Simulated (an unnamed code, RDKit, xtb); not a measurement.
**C3H12BNO: which of the isomers drawn lies lowest?**

A sample of isomers of C3H12BNO is drawn. Aim: find which of them has the lowest free energy at 298.15 K, then its properties. The sample is small against all isomers, and the most stable one of this formula need not be in it.

Plan: many cheap relaxations first (GFN2-xTB), then density-functional screening, relaxation at B3LYP/def2-SVP, vibrations (at GFN2-xTB) and a final energy. The numbers are computed, not measured.

1 further run of the same task is left out (set aside as unsound or not needed).

### 1 Candidates

Isomers were taken from a list of plausible structures; this is a sample, not all of them. That gives 10 candidates.

| label | SMILES | spin |
| --- | --- | --- |
| c103 | C[NH2+][BH2-]COC | singlet |
| c135 | CC[N@H+](C)[BH2-]O | singlet |
| c177 | CCC[B@H-]([NH3+])O | singlet |
| c484 | CC(C)O[BH2-][NH3+] | singlet |
| c610 | CN[BH2-][O+](C)C | singlet |
| c673 | [NH3+][BH2-]CCCO | singlet |
| c714 | CCC[NH2+][BH2-]O | singlet |
| c849 | [BH3-][N@H+](C)COC | singlet |
| c856 | CCOC[BH2-][NH3+] | singlet |
| c860 | CC[O+](C)[BH2-]N | singlet |

Candidates are built by distance geometry, with a force field where one applies, in up to four conformers (letters a to d).

### 2 First filter: tight binding

All 38 starts are relaxed the same way. One of them, c177c (taken from a list of plausible isomers, embedded by distance geometry and UFF), in full:

Input file start.xyz:

```xyz
18
c177c
C     -1.400802    -0.765103    -0.919369
C     -0.218141    -1.170423    -0.026909
C     -0.034949    -0.043355     1.012312
B      1.207197    -0.392838     2.072445
N      2.557940    -0.360924     1.391025
O      0.965777    -1.638156     2.703281
H     -1.540692    -1.574094    -1.737607
H     -2.293150    -0.700251    -0.381307
H     -1.185696     0.196338    -1.489488
H      0.716564    -1.237224    -0.662604
H     -0.446953    -2.149632     0.491748
H      0.191999     0.925268     0.531964
H     -0.963231     0.054283     1.624418
H      1.174007     0.524824     2.895740
H      3.313267    -0.408775     2.025341
H      2.652329    -1.104623     0.664089
H      2.688043     0.589477     0.805753
H      1.262964    -2.386371     2.110587
```

On the command line:

```
$ xtb start.xyz --gfn 2 --opt
```

The log of the run, cut to the lines that bear on the results:

```text
* xtb version 6.7.1
[...]
          :  # basis functions                  36          :
[...]
          :  # electrons                        38          :
[...]
          :  Hamiltonian                  GFN2-xTB          :
[...]
          :  net charge                          0          :
          :  unpaired electrons                  0          :
[...]
   *** convergence criteria satisfied after 12 iterations ***
[...]
   *** GEOMETRY OPTIMIZATION CONVERGED AFTER 20 ITERATIONS ***
[...]
   *** convergence criteria satisfied after 3 iterations ***
[...]
         ::                     SUMMARY                     ::
         :::::::::::::::::::::::::::::::::::::::::::::::::::::
         :: total energy             -20.783507186046 Eh    ::
         :: gradient norm              0.000369281191 Eh/a0 ::
         :: HOMO-LUMO gap              8.501770709301 eV    ::
         ::.................................................::
         :: SCC energy               -21.029340287803 Eh    ::
         :: -> isotropic ES            0.075149414780 Eh    ::
         :: -> anisotropic ES          0.011028691952 Eh    ::
         :: -> anisotropic XC          0.008111883542 Eh    ::
         :: -> dispersion             -0.009894631122 Eh    ::
         :: repulsion energy           0.245833101758 Eh    ::
         :: add. restraining           0.000000000000 Eh    ::
         :: total charge              -0.000000000000 e     ::
         :::::::::::::::::::::::::::::::::::::::::::::::::::::
[...]
        19        2.0000           -0.3579347              -9.7399 (HOMO)
        20                         -0.0455004              -1.2381 (LUMO)
[...]
     #   Z          covCN         q      C6AA      α(0)
     1   6          3.751    -0.098    22.426     6.753
     2   6          3.798    -0.045    21.388     6.585
     3   6          3.716    -0.161    23.769     6.965
     4   5          3.307     0.296    16.898     6.855
     5   7          3.278    -0.291    27.479     7.786
     6   8          1.591    -0.535    23.698     6.570
     7   1          0.925     0.020     2.736     2.587
     8   1          0.925     0.031     2.573     2.508
     9   1          0.925     0.026     2.643     2.542
    10   1          0.924    -0.000     3.066     2.738
    11   1          0.924     0.014     2.832     2.632
    12   1          0.924    -0.001     3.080     2.745
    13   1          0.924     0.018     2.756     2.596
    14   1          0.932    -0.141     7.226     4.203
[...]
     #   Z sym  total        # sym  WBO       # sym  WBO       # sym  WBO
 ---------------------------------------------------------------------------
     1   6      3.997 --     2      1.016     9      0.988     8      0.988
                             7      0.988
     2   6      3.996 --     1      1.016     3      1.010    10      0.976
                            11      0.976
     3   6      3.949 --     2      1.010    12      0.979    13      0.974
                             4      0.940
     4   5      3.445 --     6      1.037    14      0.943     3      0.940
                             5      0.494
     5   7      3.410 --    17      0.956    15      0.953    16      0.950
                             4      0.494
     6   8      2.019 --     4      1.037    18      0.906
     7   1      0.999 --     1      0.988
     8   1      0.999 --     1      0.988
[...]
molecular dipole:
                 x           y           z       tot (Debye)
 q only:        1.326       0.177      -0.921
   full:        1.447       0.034      -1.445       5.198
molecular quadrupole (traceless):
[...]
          | TOTAL ENERGY              -20.783507186046 Eh   |
          | GRADIENT NORM               0.000369281191 Eh/α |
          | HOMO-LUMO GAP               8.501770709301 eV   |
           -------------------------------------------------
[...]
```

### 3 Distinct minima at GFN2-xTB

38 of the 38 relaxations converged; 4 ended on a minimum already found. 34 distinct structures remain, the lowest 22 here:

| label | start | SMILES after | spin | energy (kcal/mol) | note |
| --- | --- | --- | --- | --- | --- |
| c135c | drawn | CC[N@H+](C)[BH2-]O | singlet | 0.0 |  |
| c135a | drawn | CC[N@H+](C)[BH2-]O | singlet | 0.8 |  |
| c135b | drawn | CC[N@H+](C)[BH2-]O | singlet | 1.0 |  |
| c714b | drawn | CCC[NH2+][BH2-]O | singlet | 1.4 |  |
| c714c | drawn | CCC[NH2+][BH2-]O | singlet | 1.5 |  |
| c714a | drawn | CCC[NH2+][BH2-]O | singlet | 1.6 |  |
| c714d | drawn | CCC[NH2+][BH2-]O | singlet | 1.6 |  |
| c135d | drawn | CC[N@H+](C)[BH2-]O | singlet | 2.4 |  |
| c484b | drawn | CC(C)O[BH2-][NH3+] | singlet | 5.0 |  |
| c484a | drawn | CC(C)O[BH2-][NH3+] | singlet | 7.8 |  |
| c177c | drawn | CCC[B@H-]([NH3+])O | singlet | 8.7 |  |
| c177d | drawn | CCC[B@H-]([NH3+])O | singlet | 9.6 |  |
| c177b | drawn | CCC[B@H-]([NH3+])O | singlet | 11.0 |  |
| c177a | drawn | CCC[B@H-]([NH3+])O | singlet | 11.1 |  |
| c860a | drawn | BN.CCOC | singlet | 14.3 | fell apart |
| c610b | drawn | BNC.COC | singlet | 15.6 | fell apart |
| c860c | drawn | BN.CCOC | singlet | 15.7 | fell apart |
| c610d | drawn | BNC.COC | singlet | 16.7 | fell apart |
| c860d | drawn | BN.CCOC | singlet | 16.8 | fell apart |
| c849d | drawn | [BH3-][N@H+](C)COC | singlet | 23.3 |  |
| c849a | drawn | [BH3-][N@H+](C)COC | singlet | 23.8 |  |
| c849c | drawn | [BH3-][N@H+](C)COC | singlet | 26.2 |  |

### 4 Screening with a density functional

A choice of the minima (the low ones first, few conformers of a pattern, up to a cap) and the lowest that fell apart get a single point at r2SCAN-D4/def2-SVP on the tight-binding geometry, and one at HF/STO-3G for comparison. The lowest singlets are also tried as triplets at the same geometry (label ending in t). Within 30 kcal/mol but not screened, among others: c135b, c714a, c714d, c135d, c177b, c177a, c849c, c856b. The first, c135c:

Input file input.yaml:

```yaml
crystal:
  periodic: [false, false, false]
  atoms:
    - {symbol: C, position_ang: [-0.461387, 0.457432, -1.008364]}
    - {symbol: C, position_ang: [0.006517, -0.633839, -0.051158]}
    - {symbol: C, position_ang: [0.964741, -2.156869, -1.713218]}
    - {symbol: B, position_ang: [1.866914, -2.383174, 0.732693]}
    - {symbol: N, position_ang: [1.184704, -1.358557, -0.513837]}
    - {symbol: O, position_ang: [3.040919, -2.923501, 0.144254]}
    - {symbol: H, position_ang: [-1.287121, 1.004226, -0.561377]}
    - {symbol: H, position_ang: [-0.805716, 0.040093, -1.951259]}
    - {symbol: H, position_ang: [0.342945, 1.162803, -1.210698]}
    - {symbol: H, position_ang: [0.255818, -0.195170, 0.917483]}
    - {symbol: H, position_ang: [-0.786658, -1.366001, 0.111383]}
    - {symbol: H, position_ang: [1.933677, -0.695544, -0.699696]}
    - {symbol: H, position_ang: [0.098260, -2.795413, -1.555105]}
    - {symbol: H, position_ang: [1.837238, -2.793515, -1.849416]}
    - {symbol: H, position_ang: [0.810677, -1.543175, -2.603222]}
    - {symbol: H, position_ang: [1.024677, -3.204205, 0.892487]}
    - {symbol: H, position_ang: [2.029270, -1.615365, 1.638920]}
    - {symbol: H, position_ang: [3.817862, -2.399613, 0.329802]}
basis:
  gaussian:
    orbitals: def2-SVP
hamiltonian:
  xc: {name: r2SCAN}
  dispersion: d4
scf:
  lower_state_search: "off"
```

On the command line:

```
$ dft run input.yaml --threads 4 --pin off --max-ram 7830MiB --events-out events.jsonl --progress --plain --runs-dir runs
```

The log of the run, cut to the lines that bear on the results:

```text
Warning: RAYON_NUM_THREADS=4 ignored (pool sized by the plan → 4); use --threads N
Functional definition: r2SCAN
  name "r2SCAN"
[...]
1639 factors; their error is unknown
[...]
mean field -7511.18678399 eV, -276.0310230463 hartree, gradient 4.3e-6 eV, S^2 0.000000; 0 other end points of the search recorded, 0 dependent functions left out
reference -7511.18679557 eV, -276.0310234719 hartree; 25, 25 occupied and 119, 119 virtual orbitals, 1639 factors
Total energy: -7511.28236865 eV, -276.0345357177 hartree
Checks for a lower state left out: stability, starts, cluster_reference, orbital_swaps, neighbouring_geometries, increment
```

Wall time 1.5 s (4 threads of Arm Neoverse V2, shared host); peak memory 0.19 GiB.

Relative energies in kcal/mol, each column from its lowest structure that stays in one piece:

| label | SMILES | spin | GFN2-xTB | HF/STO-3G | r2SCAN-D4/def2-SVP |
| --- | --- | --- | --- | --- | --- |
| c177c | CCC[B@H-]([NH3+])O | singlet | 8.7 | 0.0 | 0.0 |
| c177d | CCC[B@H-]([NH3+])O | singlet | 9.6 | 0.3 | 0.3 |
| c714c | CCC[NH2+][BH2-]O | singlet | 1.5 | 4.2 | 9.8 |
| c714b | CCC[NH2+][BH2-]O | singlet | 1.4 | 4.4 | 10.6 |
| c484a | CC(C)O[BH2-][NH3+] | singlet | 7.8 | 3.3 | 10.7 |
| c484b | CC(C)O[BH2-][NH3+] | singlet | 5.0 | 0.7 | 10.7 |
| c135c | CC[N@H+](C)[BH2-]O | singlet | 0.0 | 6.4 | 13.9 |
| c135a | CC[N@H+](C)[BH2-]O | singlet | 0.8 | 9.2 | 14.0 |
| c860a | BN.CCOC | singlet | 14.3 | 19.4 | 33.4 |
| c856a | CCOC[BH2-][NH3+] | singlet | 27.9 | 19.2 | 36.9 |
| c856c | CCOC[BH2-][NH3+] | singlet | 28.1 | 20.3 | 37.9 |
| c103b | C[NH2+][BH2-]COC | singlet | 29.0 | 22.9 | 45.0 |
| c849a | [BH3-][N@H+](C)COC | singlet | 23.8 | 31.4 | 54.4 |
| c849d | [BH3-][N@H+](C)COC | singlet | 23.3 | 32.2 | 54.7 |
| c177ct | CCC[B@H-]([NH3+])O | triplet | – | – | 150.9 |
| c714ct | CCC[NH2+][BH2-]O | triplet | – | – | 170.2 |

Measured from c177c, GFN2-xTB misplaces c849d by 40 kcal/mol against r2SCAN-D4/def2-SVP, so minima dropped on its energies alone could hide the lowest isomer.

### 5 Third filter: density-functional geometries

4 candidates are relaxed at B3LYP/def2-SVP (chosen among the lowest in one piece, one conformer a pattern). The first, c177c:

Input file input.yaml:

```yaml
crystal:
  periodic: [false, false, false]
  atoms:
    - symbol: C
      position_ang: [-1.344205, -0.805234, -0.983240]
    - symbol: C
      position_ang: [-0.242054, -1.172846, 0.005568]
    - symbol: C
      position_ang: [-0.037866, -0.093709, 1.071932]
    - symbol: B
      position_ang: [1.115153, -0.393260, 2.182202]
    - symbol: "N"
      position_ang: [2.637762, -0.239614, 1.242636]
    - symbol: O
      position_ang: [1.209721, -1.681488, 2.735716]
    - symbol: H
      position_ang: [-1.476633, -1.587035, -1.729918]
    - symbol: H
      position_ang: [-2.288420, -0.664979, -0.461672]
    - symbol: H
      position_ang: [-1.099991, 0.122654, -1.497330]
    - symbol: H
      position_ang: [0.685616, -1.336593, -0.553954]
    - symbol: H
      position_ang: [-0.507369, -2.119458, 0.485234]
    - symbol: H
      position_ang: [0.163597, 0.855876, 0.568273]
    - symbol: H
      position_ang: [-0.989163, 0.042810, 1.591495]
    - symbol: H
      position_ang: [1.273308, 0.454062, 2.999389]
    - symbol: H
      position_ang: [3.376931, -0.489956, 1.887199]
    - symbol: H
      position_ang: [2.615232, -0.889870, 0.466473]
    - symbol: H
      position_ang: [2.752130, 0.709441, 0.911685]
    - symbol: H
      position_ang: [0.802723, -2.352379, 2.189734]
basis:
  gaussian: {orbitals: def2-SVP}
hamiltonian: {xc: {name: B3LYP}}
scf: {lower_state_search: off}
relax: {f_tol: 0.006}
```

On the command line:

```
$ dft run input.yaml --threads 4 --pin off --max-ram 7830MiB --events-out events.jsonl --progress --plain --runs-dir runs
```

The log of the run, cut to the lines that bear on the results:

```text
Warning: RAYON_NUM_THREADS=4 ignored (pool sized by the plan → 4); use --threads N
[...]
Functional definition: B3LYP
  name "B3LYP"
[...]
1622 factors; integrals over basis functions are off by at most 4.0e-4 eV
[...]
mean field -7516.59520158 eV, -276.2297787268 hartree, gradient 6.4e-6 eV, S^2 0.000000; 0 other end points of the search recorded, 0 dependent functions left out
[...]
reference -7516.59547868 eV, -276.2297889101 hartree; 25, 25 occupied and 119, 119 virtual orbitals, 1622 factors
relax step   1: F+E_penalty+E_count = -7516.59520158 eV  Δ(F+E_penalty+E_count) = +0.000e0 eV  max|allowed force component| = 9.885e-1 eV/Å  Δτ_max = 0.0000 Å  (15 SCF iters, accepted)
[...]
relax step   4: F+E_penalty+E_count = -7516.69250596 eV  Δ(F+E_penalty+E_count) = -4.218e-3 eV  max|allowed force component| = 1.175e-1 eV/Å  Δτ_max = 0.0259 Å  (19 SCF iters, accepted)
[...]
Atom 9 at     0.699472    -1.231298    -0.659790 Å, force     0.000040     0.000052    -0.000242 eV/Å
Atom 10 at    -0.373429    -2.135400     0.397637 Å, force    -0.000129    -0.000284     0.000122 eV/Å
Atom 11 at     0.127205     0.905556     0.593828 Å, force     0.000130     0.000087    -0.000230 eV/Å
Atom 12 at    -0.960914     0.008296     1.629802 Å, force     0.000178    -0.000144    -0.000198 eV/Å
Atom 13 at     1.313091     0.526224     2.960205 Å, force    -0.000072    -0.000759    -0.000220 eV/Å
Atom 14 at     3.388686    -0.565341     1.937639 Å, force     0.000098     0.000107    -0.000191 eV/Å
Atom 15 at     2.699029    -0.887217     0.471608 Å, force    -0.000680    -0.000456    -0.000293 eV/Å
Atom 16 at     2.865626     0.685858     0.981552 Å, force     0.000079     0.000092    -0.000144 eV/Å
Atom 17 at     0.607372    -2.297087     2.307558 Å, force    -0.000803    -0.000990    -0.000312 eV/Å
Dipole moment:     0.688344     0.014530    -0.659341 e Å
Checks for a lower state left out: stability, starts, cluster_reference, orbital_swaps, neighbouring_geometries, increment
```

Wall time 21 s (4 threads of Arm Neoverse V2, shared host); peak memory 0.36 GiB.

Energy change by step (eV): 0.0000, -0.0785, -0.0931, -0.0973, -0.1004, -0.1010, -0.1014, -0.1016, -0.1017, -0.1018, -0.1018, -0.1018.

After the run. Some bond lengths: C1–C2 1.531 Å, C2–C3 1.537 Å, C3–B4 1.621 Å, B4–N5 1.731 Å, B4–O6 1.432 Å, C1–H7 1.103 Å, C1–H8 1.103 Å, C1–H9 1.103 Å, C2–H10 1.110 Å, C2–H11 1.108 Å, C3–H12 1.109 Å, C3–H13 1.108 Å, B4–H14 1.232 Å, N5–H15 1.022 Å, N5–H16 1.024 Å, N5–H17 1.022 Å. Some angles: C1–C2–C3 114.5°, C2–C3–B4 117.2°, C3–B4–N5 106.7°, C3–B4–O6 117.7°, N5–B4–O6 103.7°, C1–C2–H10 108.4°, C1–C2–H11 108.5°, C3–C2–H10 110.2°, C3–C2–H11 109.9°, C2–C1–H7 112.2°.

### 6 Ranking at B3LYP/def2-SVP

| label | spin | r2SCAN-D4/def2-SVP (kcal/mol) | B3LYP/def2-SVP, relaxed (kcal/mol) | time |
| --- | --- | --- | --- | --- |
| c177c | singlet | 0.0 | 0.0 | 21 s |
| c714c | singlet | 9.8 | 8.4 | 16 s |
| c484a | singlet | 10.7 | 9.1 | 48 s |
| c135c | singlet | 13.9 | 13.2 | 15 s |

c177c: Some bond lengths: C1–C2 1.531 Å, C2–C3 1.537 Å, C3–B4 1.621 Å, B4–N5 1.731 Å, B4–O6 1.432 Å, C1–H7 1.103 Å, C1–H8 1.103 Å, C1–H9 1.103 Å, C2–H10 1.110 Å, C2–H11 1.108 Å, C3–H12 1.109 Å, C3–H13 1.108 Å, B4–H14 1.232 Å, N5–H15 1.022 Å, N5–H16 1.024 Å, N5–H17 1.022 Å. Some angles: C1–C2–C3 114.5°, C2–C3–B4 117.2°, C3–B4–N5 106.7°, C3–B4–O6 117.7°, N5–B4–O6 103.7°, C1–C2–H10 108.4°, C1–C2–H11 108.5°, C3–C2–H10 110.2°, C3–C2–H11 109.9°, C2–C1–H7 112.2°.

c714c: Some bond lengths: C1–C2 1.531 Å, C2–C3 1.529 Å, C3–N5 1.479 Å, B4–N5 1.699 Å, B4–O6 1.433 Å, C1–H7 1.101 Å, C1–H8 1.103 Å, C1–H9 1.103 Å, C2–H10 1.103 Å, C2–H11 1.106 Å, C3–H12 1.102 Å, C3–H13 1.100 Å, N5–H14 1.024 Å, N5–H15 1.023 Å, B4–H16 1.230 Å, B4–H17 1.233 Å. Some angles: C1–C2–C3 114.8°, C2–C3–N5 114.9°, C3–N5–B4 115.6°, N5–B4–O6 105.7°, C1–C2–H10 109.4°, C1–C2–H11 110.0°, C3–C2–H10 107.4°, C3–C2–H11 109.2°, C2–C1–H7 111.1°, C2–C1–H8 112.2°.

c484a: Some bond lengths: C1–C2 1.532 Å, C2–C3 1.528 Å, B4–N5 1.663 Å, C2–O6 1.408 Å, B4–O6 1.438 Å, C1–H7 1.101 Å, C1–H8 1.103 Å, C1–H9 1.103 Å, C2–H10 1.112 Å, C3–H11 1.103 Å, C3–H12 1.102 Å, C3–H13 1.102 Å, B4–H14 1.234 Å, B4–H15 1.234 Å, N5–H16 1.024 Å, N5–H17 1.023 Å. Some angles: C1–C2–C3 111.9°, C1–C2–O6 111.5°, C3–C2–O6 108.0°, N5–B4–O6 101.6°, C2–O6–B4 120.8°, C1–C2–H10 107.8°, C3–C2–H10 108.4°, O6–C2–H10 109.2°, C2–C1–H7 110.7°, C2–C1–H8 111.2°.

c135c: Some bond lengths: C1–C2 1.525 Å, C2–N5 1.482 Å, C3–N5 1.477 Å, B4–N5 1.712 Å, B4–O6 1.432 Å, C1–H7 1.101 Å, C1–H8 1.101 Å, C1–H9 1.103 Å, C2–H10 1.100 Å, C2–H11 1.101 Å, N5–H12 1.024 Å, C3–H13 1.099 Å, C3–H14 1.097 Å, C3–H15 1.101 Å, B4–H16 1.229 Å, B4–H17 1.233 Å. Some angles: C1–C2–N5 115.2°, C2–N5–C3 114.7°, C2–N5–B4 111.5°, C3–N5–B4 109.8°, N5–B4–O6 106.6°, C1–C2–H10 110.6°, C1–C2–H11 111.3°, N5–C2–H10 106.2°, N5–C2–H11 106.6°, C2–C1–H7 109.6°.

### 7 Are they minima? Harmonic frequencies

The lowest few in one piece go on as finalists (c135c drops out). In this search the thermal terms come from GFN2-xTB at its own nearest minimum. The first, c177c:

Input file start.xyz:

```xyz
18
c177c
C     -1.393657    -0.838204    -0.989725
C     -0.222004    -1.133482    -0.049581
C     -0.016084    -0.090030     1.060376
B      1.157971    -0.380030     2.140411
N      2.659322    -0.268077     1.285859
O      1.204882    -1.678679     2.740909
H     -1.505908    -1.609726    -1.769881
H     -2.343158    -0.786031    -0.431008
H     -1.261028     0.133089    -1.495976
H      0.699472    -1.231298    -0.659790
H     -0.373429    -2.135400     0.397637
H      0.127205     0.905556     0.593828
H     -0.960914     0.008296     1.629802
H      1.313091     0.526224     2.960205
H      3.388686    -0.565341     1.937639
H      2.699029    -0.887217     0.471608
H      2.865626     0.685858     0.981552
H      0.607372    -2.297087     2.307558
```

On the command line:

```
$ xtb start.xyz --gfn 2 --ohess tight
```

The log of the run, cut to the lines that bear on the results:

```text
* xtb version 6.7.1
[...]
          :  # basis functions                  36          :
[...]
          :  # electrons                        38          :
[...]
          :  Hamiltonian                  GFN2-xTB          :
[...]
          :  net charge                          0          :
          :  unpaired electrons                  0          :
[...]
   *** convergence criteria satisfied after 12 iterations ***
[...]
   *** GEOMETRY OPTIMIZATION CONVERGED AFTER 22 ITERATIONS ***
[...]
   *** convergence criteria satisfied after 3 iterations ***
[...]
         ::                     SUMMARY                     ::
         :::::::::::::::::::::::::::::::::::::::::::::::::::::
         :: total energy             -20.783506912310 Eh    ::
         :: gradient norm              0.000087077785 Eh/a0 ::
         :: HOMO-LUMO gap              8.503244986817 eV    ::
         ::.................................................::
         :: SCC energy               -21.029307028255 Eh    ::
         :: -> isotropic ES            0.075202312447 Eh    ::
         :: -> anisotropic ES          0.011005754211 Eh    ::
         :: -> anisotropic XC          0.008104263367 Eh    ::
         :: -> dispersion             -0.009895914033 Eh    ::
         :: repulsion energy           0.245800115945 Eh    ::
         :: add. restraining           0.000000000000 Eh    ::
         :: total charge               0.000000000000 e     ::
         :::::::::::::::::::::::::::::::::::::::::::::::::::::
[...]
        19        2.0000           -0.3579219              -9.7396 (HOMO)
        20                         -0.0454334              -1.2363 (LUMO)
[...]
molecular dipole:
                 x           y           z       tot (Debye)
 q only:        1.331       0.148      -0.921
   full:        1.452      -0.005      -1.443       5.203
molecular quadrupole (traceless):
[...]
          | TOTAL ENERGY              -20.783506912310 Eh   |
          | TOTAL ENTHALPY            -20.616048537435 Eh   |
          | TOTAL FREE ENERGY         -20.659577596666 Eh   |
          | GRADIENT NORM               0.000087081494 Eh/α |
[...]
```

### 8 Zero-point energy and free-energy terms

As xtb prints them, at 298.15 K, with its own treatment of low modes:

| label | SMILES | spin | lowest mode (cm⁻¹) | zero-point (kcal/mol) | G − E (kcal/mol) |
| --- | --- | --- | --- | --- | --- |
| c177c | CCC[B@H-]([NH3+])O | singlet | 28 | 98.6 | 77.8 |
| c714c | CCC[NH2+][BH2-]O | singlet | 45 | 98.8 | 78.1 |
| c484a | CC(C)O[BH2-][NH3+] | singlet | 17i | 97.3 | 76.4 |

c484a keeps an imaginary mode, a small one that points to a nearly free motion; the harmonic terms are rough for it.

[end of part 1 of 2]
